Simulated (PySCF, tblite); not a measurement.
**C₆H₁₁GaGe: geometry, infrared bands and NMR shifts**

Wanted: the infrared bands and NMR shifts of C₆H₁₁GaGe (`C#[C][GaH][C@H](C=C)[CH2][GeH3]`), by calculation.

The runs use tblite 0.8.0 and PySCF 2.14.0, with density-fitted response routines of our own; the level of theory stands in each step. All values are computed, except where a source is named. Atoms count from 0, in the outputs and in this text.

### Step 1. Starting geometry

19 atoms, charge 0, multiplicity 1; geometry from: force field or distance geometry start.

Bonds of the start (Å): C0–C1 1.22, C1–Ga2 1.95, Ga2–C3 2.06, C3–C4 1.48, C4–C5 1.34, C3–C6 1.50, C6–Ge7 1.94, C0–H8 1.07, Ga2–H9 1.57, C3–H10 1.09, C4–H11 1.08, C5–H12 1.08, C5–H13 1.09, C6–H14 1.13, C6–H15 1.12, Ge7–H16 1.56, Ge7–H17 1.55, Ge7–H18 1.54.

### Step 2. Optimising the geometry with GFN2-xTB

What the job is given:

```
{"job": {"kind": "relax", "xc": "GFN2-xTB", "basis": "xTB"}, "charge": 0, "multiplicity": 1}
C      1.794800     3.793100    -0.471100
C      0.868700     3.040000    -0.231600
Ga    -0.583700     1.821600     0.212100
C     -0.373500    -0.133800    -0.387100
C     -1.556800    -0.894800     0.073600
C     -2.788300    -0.476300    -0.239000
C      0.887300    -0.447100     0.354900
Ge     1.521000    -2.259200     0.109200
H      2.599800     4.462900    -0.670300
H     -1.724100     2.179700    -0.803100
H     -0.190500    -0.291700    -1.453800
H     -1.451400    -1.798700     0.646800
H     -2.991000     0.419900    -0.802800
H     -3.606800    -1.092500     0.129600
H      1.687800     0.233600    -0.051200
H      0.756600    -0.281000     1.452000
H      0.392400    -3.173900    -0.459800
H      2.033900    -2.799600     1.469300
H      2.713800    -2.293000    -0.869700
```

Launch:

```console
> OMP_NUM_THREADS=1 python probes_run.py task.json out
```

One launch serves the whole session: the jobs run in the order shown.

Log:

```text
step      E/eV     max force
  0    -581.53071    1.666
  1    -581.68559    2.326
  2    -581.85242    2.930
  3    -582.04981    1.510
  4    -582.22634    1.254
  5    -582.33235    0.950
  6    -582.43850    1.180
  7    -582.51210    0.728
  8    -582.55073    0.486
  9    -582.57359    0.396
 10    -582.59139    0.352
 11    -582.61015    0.368
 12    -582.62730    0.338
 13    -582.64192    0.335
 14    -582.65276    0.301
 15    -582.66040    0.214
 16    -582.66615    0.190
 17    -582.67087    0.164
 18    -582.67498    0.158
 19    -582.67868    0.170
 20    -582.68230    0.156
 21    -582.68597    0.179
 22    -582.68959    0.164
 23    -582.69305    0.170
 24    -582.69658    0.142
 25    -582.70072    0.143
 26    -582.70548    0.189
 27    -582.70982    0.203
 28    -582.71341    0.162
 29    -582.71700    0.136
 30    -582.72016    0.114
 31    -582.72230    0.116
 32    -582.72352    0.091
 33    -582.72454    0.112
 34    -582.72537    0.099
 35    -582.72605    0.053
 36    -582.72643    0.056
 37    -582.72710    0.085
 38    -582.72779    0.097
 39    -582.72852    0.073
 40    -582.72910    0.059
 41    -582.72967    0.052
 42    -582.73040    0.074
 43    -582.73133    0.091
 44    -582.73228    0.074
 45    -582.73316    0.080
 46    -582.73417    0.079
 47    -582.73557    0.104
 48    -582.73730    0.108
 49    -582.73901    0.101
 50    -582.74055    0.124
 51    -582.74222    0.112
 52    -582.74435    0.140
 53    -582.74652    0.127
 54    -582.74817    0.085
 55    -582.74936    0.098
 56    -582.75025    0.103
 57    -582.75158    0.107
 58    -582.75275    0.061
 59    -582.75369    0.055
 60    -582.75411    0.053
 61    -582.75531    0.081
 62    -582.75622    0.082
 63    -582.75699    0.061
 64    -582.75742    0.056
 65    -582.75794    0.051
 66    -582.75858    0.067
 67    -582.75933    0.113
 68    -582.76021    0.153
 69    -582.76127    0.123
 70    -582.76224    0.076
 71    -582.76313    0.078
 72    -582.76402    0.079
 73    -582.76507    0.091
 74    -582.76622    0.074
 75    -582.76731    0.074
 76    -582.76809    0.094
 77    -582.76899    0.095
 78    -582.76996    0.087
 79    -582.77169    0.085
 80    -582.77254    0.075
 81    -582.77328    0.074
 82    -582.77389    0.066
 83    -582.77479    0.077
 84    -582.77605    0.105
 85    -582.77768    0.129
 86    -582.77894    0.149
 87    -582.78028    0.078
 88    -582.78122    0.073
 89    -582.78256    0.115
 90    -582.78350    0.129
 91    -582.78565    0.125
 92    -582.78785    0.099
 93    -582.78913    0.083
 94    -582.79036    0.172
 95    -582.79172    0.086
 96    -582.79337    0.069
 97    -582.79427    0.109
 98    -582.79538    0.097
 99    -582.79634    0.085
100    -582.79692    0.055
101    -582.79727    0.072
102    -582.79747    0.037
103    -582.79763    0.022
104    -582.79774    0.028
105    -582.79792    0.030
106    -582.79805    0.025
107    -582.79815    0.020
108    -582.79823    0.021
109    -582.79835    0.036
110    -582.79857    0.054
111    -582.79895    0.067
112    -582.79942    0.057
113    -582.79978    0.034
114    -582.79995    0.027
115    -582.80004    0.029
116    -582.80017    0.030
117    -582.80037    0.033
118    -582.80063    0.042
119    -582.80093    0.048
120    -582.80124    0.045
121    -582.80157    0.053
122    -582.80193    0.045
123    -582.80228    0.039
124    -582.80264    0.042
125    -582.80294    0.039
126    -582.80326    0.039
127    -582.80348    0.031
128    -582.80369    0.025
129    -582.80383    0.021
130    -582.80395    0.025
131    -582.80404    0.019
132    -582.80412    0.018
133    -582.80419    0.022
134    -582.80427    0.022
135    -582.80436    0.024
136    -582.80445    0.021
137    -582.80456    0.021
138    -582.80468    0.019
139    -582.80481    0.021
140    -582.80495    0.023
141    -582.80509    0.026
142    -582.80523    0.027
143    -582.80540    0.027
144    -582.80560    0.030
145    -582.80589    0.036
146    -582.80627    0.052
147    -582.80672    0.059
148    -582.80712    0.046
149    -582.80734    0.030
150    -582.80747    0.041
151    -582.80757    0.026
152    -582.80772    0.023
153    -582.80785    0.034
154    -582.80801    0.031
155    -582.80817    0.027
156    -582.80830    0.021
157    -582.80839    0.021
158    -582.80846    0.022
159    -582.80853    0.023
160    -582.80862    0.026
161    -582.80873    0.028
162    -582.80890    0.033
163    -582.80915    0.037
164    -582.80943    0.033
165    -582.80965    0.026
166    -582.80975    0.023
167    -582.80984    0.020
168    -582.80988    0.012
169    -582.80992    0.023
170    -582.80993    0.009
```

Along the way: (not every step is listed)

```csv
step,energy from step 0 (eV),largest force (eV/Å)
0,0.0000,1.6655
1,-0.1549,2.3262
2,-0.3217,2.9299
3,-0.5191,1.5103
4,-0.6956,1.2545
5,-0.8016,0.9503
6,-0.9078,1.1795
7,-0.9814,0.7280
8,-1.0200,0.4862
23,-1.1623,0.1703
38,-1.1971,0.0969
53,-1.2158,0.1273
68,-1.2295,0.1527
83,-1.2441,0.0769
98,-1.2647,0.0975
113,-1.2691,0.0337
128,-1.2730,0.0245
143,-1.2747,0.0269
158,-1.2777,0.0224
165,-1.2789,0.0257
166,-1.2790,0.0230
167,-1.2791,0.0198
168,-1.2792,0.0118
169,-1.2792,0.0233
170,-1.2792,0.0087
```

Distances of close pairs at the start and the end, largest changes first:

```csv
bond,before (Å),after (Å),change (Å)
Ge7–H16,1.560,1.495,-0.066
Ge7–H17,1.551,1.498,-0.053
Ge7–H18,1.543,1.496,-0.047
C6–Ge7,1.935,1.976,+0.041
C1–Ga2,1.947,1.979,+0.032
C6–H14,1.127,1.096,-0.030
C3–C6,1.496,1.524,+0.028
C6–H15,1.117,1.095,-0.023
```

The next job starts from the end point, and lists it.

### Step 3. Vibrational analysis with GFN2-xTB

What the job is given:

```
{"job": {"kind": "ir", "xc": "GFN2-xTB", "basis": "xTB"}, "charge": 0, "multiplicity": 1}
C      1.838720     3.944803    -0.049238
C      0.897563     3.198426    -0.190663
Ga    -0.597576     1.929691    -0.458040
C     -0.284306    -0.119776    -0.479303
C     -1.511810    -0.650276     0.163382
C     -2.674263    -0.785049    -0.466148
C      1.017620    -0.445145     0.242204
Ge     1.405294    -2.380577     0.145876
H      2.649999     4.609039     0.077355
H     -2.056845     2.537460    -0.596895
H     -0.235442    -0.460975    -1.521550
H     -1.433410    -0.882332     1.222151
H     -2.767582    -0.559854    -1.519140
H     -3.555227    -1.153342     0.030802
H      1.845108     0.118116    -0.205148
H      0.959301    -0.137498     1.291174
H      0.333366    -3.176279     0.817929
H      2.708391    -2.751347     0.784478
H      1.451294    -2.825838    -1.281524
```

Log:

```text
mode    cm-1     km/mol
  1      26.0      0.06
  2      33.8      0.13
  3      43.7      0.04
  4      68.4      0.90
  5     100.7      0.21
  6     109.6      0.71
  7     134.6      1.18
  8     144.9      3.96
  9     166.1      1.85
 10     202.3     26.26
 11     269.2      7.45
 12     327.2     68.18
 13     400.7      5.14
 14     429.4     68.41
 15     453.0     42.27
 16     476.2     54.46
 17     511.2    121.50
 18     529.4    186.45
 19     622.5     19.08
 20     667.6      7.67
 21     680.9     49.77
 22     683.1     26.99
 23     767.5    111.34
 24     769.4    517.71
 25     852.1     37.65
 26     856.9     43.17
 27     864.5    124.34
 28     891.3      5.20
 29     988.7     17.44
 30     998.9     22.41
 31    1040.9     26.26
 32    1098.3      7.39
 33    1173.7      7.45
 34    1196.9     42.37
 35    1265.9      4.85
 36    1299.1      3.89
 37    1403.8      5.84
 38    1443.7      3.75
 39    1528.8    634.08
 40    1661.3     36.94
 41    1975.3    169.68
 42    2063.7    466.97
 43    2076.1    426.86
 44    2127.0     28.61
 45    2863.8     32.44
 46    2895.7     36.31
 47    2921.2     20.77
 48    2997.4     41.42
 49    3063.6     25.59
 50    3122.5     32.66
 51    3307.7      3.49
```

The strongest bands and the atoms that carry them (share of the mass-weighted mode):

```csv
cm⁻¹,km/mol,atoms
511,121.5,"H9 28 %, H17 12 %, C6 11 %"
529,186.4,H9 64 %
769,517.7,"H16 33 %, H18 31 %, H17 30 %"
864,124.3,"H16 48 %, H18 36 %, H17 12 %"
1529,634.1,H9 98 %
1975,169.7,"H17 47 %, H18 29 %, H16 23 %"
2064,467.0,"H17 50 %, H18 39 %, H16 10 %"
2076,426.9,"H16 66 %, H18 31 %"
```

### Step 4. Shielding tensors: PBE0/pcSseg-1

Settings changed since step 3:

```diff
@@ -1,2 +1,2 @@
-{"job": {"kind": "ir", "xc": "GFN2-xTB", "basis": "xTB"}, "charge": 0, "multiplicity": 1}
+{"job": {"kind": "nmr", "xc": "PBE0", "basis": "pcSseg-1"}, "charge": 0, "multiplicity": 1}
 C      1.838720     3.944803    -0.049238
```

Method: GIAO PBE0/pcSseg-1 NMR shielding, non-relativistic, gas phase.

Log:

```text
coarse grid: 73104 points
cycle   1  E = -4235.5693036465  dE = -5.484e-01  |g| = 1.353e+00  |ddm| = 4.242e+00
cycle   2  E = -4235.4760318939  dE =  9.327e-02  |g| = 1.515e+00  |ddm| = 1.853e+00
cycle   3  E = -4235.7359852770  dE = -2.600e-01  |g| = 1.367e-01  |ddm| = 1.165e+00
cycle   4  E = -4235.7379597098  dE = -1.974e-03  |g| = 6.346e-02  |ddm| = 1.360e-01
cycle   5  E = -4235.7385106322  dE = -5.509e-04  |g| = 1.839e-02  |ddm| = 5.138e-02
cycle   6  E = -4235.7385849607  dE = -7.433e-05  |g| = 6.753e-03  |ddm| = 1.577e-02
cycle   7  E = -4235.7385952319  dE = -1.027e-05  |g| = 1.697e-03  |ddm| = 5.701e-03
cycle   8  E = -4235.7385959165  dE = -6.846e-07  |g| = 6.307e-04  |ddm| = 2.009e-03
final grid: 152672 points
cycle   9  E = -4235.7385863257  dE =  1.791e-07  |g| = 1.119e-03  |ddm| = 2.208e-03
cycle  10  E = -4235.7385855447  dE =  7.810e-07  |g| = 2.055e-03  |ddm| = 2.769e-03
cycle  11  E = -4235.7385866460  dE = -1.101e-06  |g| = 1.097e-04  |ddm| = 1.809e-03
cycle  12  E = -4235.7385866482  dE = -2.262e-09  |g| = 2.808e-05  |ddm| = 8.404e-05
cycle  13  E = -4235.7385866484  dE = -1.783e-10  |g| = 8.582e-06  |ddm| = 2.394e-05
converged SCF energy = -4235.7385866484

GIAO shielding tensors (ppm)
atom      isotropic    diamagn.    paramagn.     s11        s22        s33       span
  0 C       79.370     260.473    -181.102     -0.770      1.802    237.080    237.849
  1 C       86.578     264.376    -177.799    -16.879     -9.410    286.021    302.900
  2 Ga    1262.893    2637.004   -1374.112   1067.832   1345.553   1375.292    307.460
  3 C      140.581     252.923    -112.343    119.024    146.783    155.935     36.911
  4 C       37.532     257.193    -219.661    -83.455     52.106    143.945    227.400
  5 C       65.458     253.497    -188.039    -47.651     83.748    160.279    207.930
  6 C      172.113     249.193     -77.080    158.807    170.587    186.946     28.139
  7 Ge    1569.308    2754.908   -1185.600   1483.681   1537.324   1686.918    203.237
  8 H       29.379      32.964      -3.585     24.285     24.844     39.007     14.722
  9 H       25.524      26.934      -1.410     20.600     20.935     35.039     14.439
 10 H       29.083      34.000      -4.918     25.462     30.066     31.720      6.258
 11 H       25.587      32.833      -7.246     21.960     25.319     29.482      7.522
 12 H       26.274      31.545      -5.271     21.852     25.738     31.231      9.379
 13 H       26.171      29.044      -2.873     22.612     25.419     30.484      7.873
 14 H       29.678      32.110      -2.432     22.842     29.906     36.285     13.443
 15 H       30.316      32.296      -1.980     25.293     30.261     35.395     10.102
 16 H       28.084      29.011      -0.927     20.842     24.416     38.995     18.153
 17 H       28.121      28.684      -0.563     21.309     22.497     40.557     19.247
 18 H       28.403      29.287      -0.883     21.878     23.661     39.671     17.793
```

Run time: 2 min. Hardware: 1 thread of Arm Neoverse N1, shared host; peak memory 1.2 GiB.

The references, computed at this level on geometries of the same kind, shield at (ppm): ¹H TMS 31.72, ¹³C TMS 186.9, ⁷³Ge GeMe4 1331. Their shielding less the atom's gives the shift. The references are single molecules in the gas phase. Atoms listed in one row are averaged.

```csv
atoms,environment,σ (ppm),δ (ppm)
C4,alkene CH,37.5,149.4
C5,terminal =CH2 carbon,65.5,121.5
C0,terminal alkyne carbon,79.4,107.6
C1,alkyne carbon,86.6,100.3
C3,allylic sp3 CH bonded to Ga,140.6,46.3
C6,sp3 CH2 bonded to Ge,172.1,14.8
H9,hydrogen on a Ga bonded to 2 C,25.52,6.19
H11,hydrogen on an alkene CH,25.59,6.13
H13,hydrogen on a terminal =CH2 carbon,26.17,5.55
H12,hydrogen on a terminal =CH2 carbon,26.27,5.44
"H16, H17, H18",hydrogen on a germanium bonded to C,28.20,3.51
H10,hydrogen on an allylic sp3 CH bonded to Ga,29.08,2.63
H8,hydrogen on a terminal alkyne carbon,29.38,2.34
H14,hydrogen on an sp3 CH2 bonded to Ge,29.68,2.04
H15,hydrogen on an sp3 CH2 bonded to Ge,30.32,1.40
Ga2,"Ga bonded to 2 C, H",1263,–
Ge7,"germanium bonded to C, 3 H",1569,-238
```

The run also stored atomic charges by several schemes (e):

```csv
atoms,Mulliken,IAO,Hirshfeld,ESP fit
C0,-0.23,-0.20,-0.10,-0.30
C1,-0.25,-0.31,-0.21,-0.34
Ga2,0.84,0.67,0.48,0.72
C3,-0.61,-0.35,-0.12,-0.10
C4,-0.19,-0.13,-0.05,-0.01
C5,-0.13,-0.34,-0.11,-0.57
C6,-0.43,-0.48,-0.15,-0.26
Ge7,0.26,0.47,0.29,0.27
```

Mayer bond orders: C0–C1 2.62, C1–Ga2 0.74, Ga2–C3 0.74, C3–C4 0.99, C4–C5 1.94, C3–C6 1.00, C6–Ge7 0.92.

### Step 5. What came out

| quantity | value |
| --- | --- |
| strongest single infrared mode (GFN2-xTB) | 1529 cm⁻¹, 634 km/mol |
| zero-point energy (GFN2-xTB) | 80.9 kcal/mol |
| ¹³C shifts against TMS (PBE0/pcSseg-1) | 149.4, 121.5, 107.6, 100.3, 46.3, 14.8 ppm |
| ¹H shifts against TMS (PBE0/pcSseg-1, means over atoms taken as alike) | 6.19, 6.13, 5.55, 5.44, 3.51, 2.63, 2.34, 2.04, 1.40 ppm |
| ⁷³Ge shifts against GeMe4 (PBE0/pcSseg-1) | -238 ppm |
| shieldings of Ga (PBE0/pcSseg-1) | Ga2 1262.9 ppm |

In words: Over 170 steps the energy fell by 1.279 eV; of the close pairs, Ge7–H16 changed most, 1.560 to 1.495 Å. No mode is imaginary among the 51: a minimum at this level. The strongest single mode, at 1529 cm⁻¹, moves mainly H9. Unscaled tight-binding wavenumbers are off by several per cent, some by more. Its intensities can rank the bands wrongly. C4 (alkene CH) lies farthest downfield among carbon, at 149.4 ppm; an sp2 carbon of a C=C bond. Spin-orbit coupling is left out, which matters for shieldings and couplings at and beside the heavy atoms.
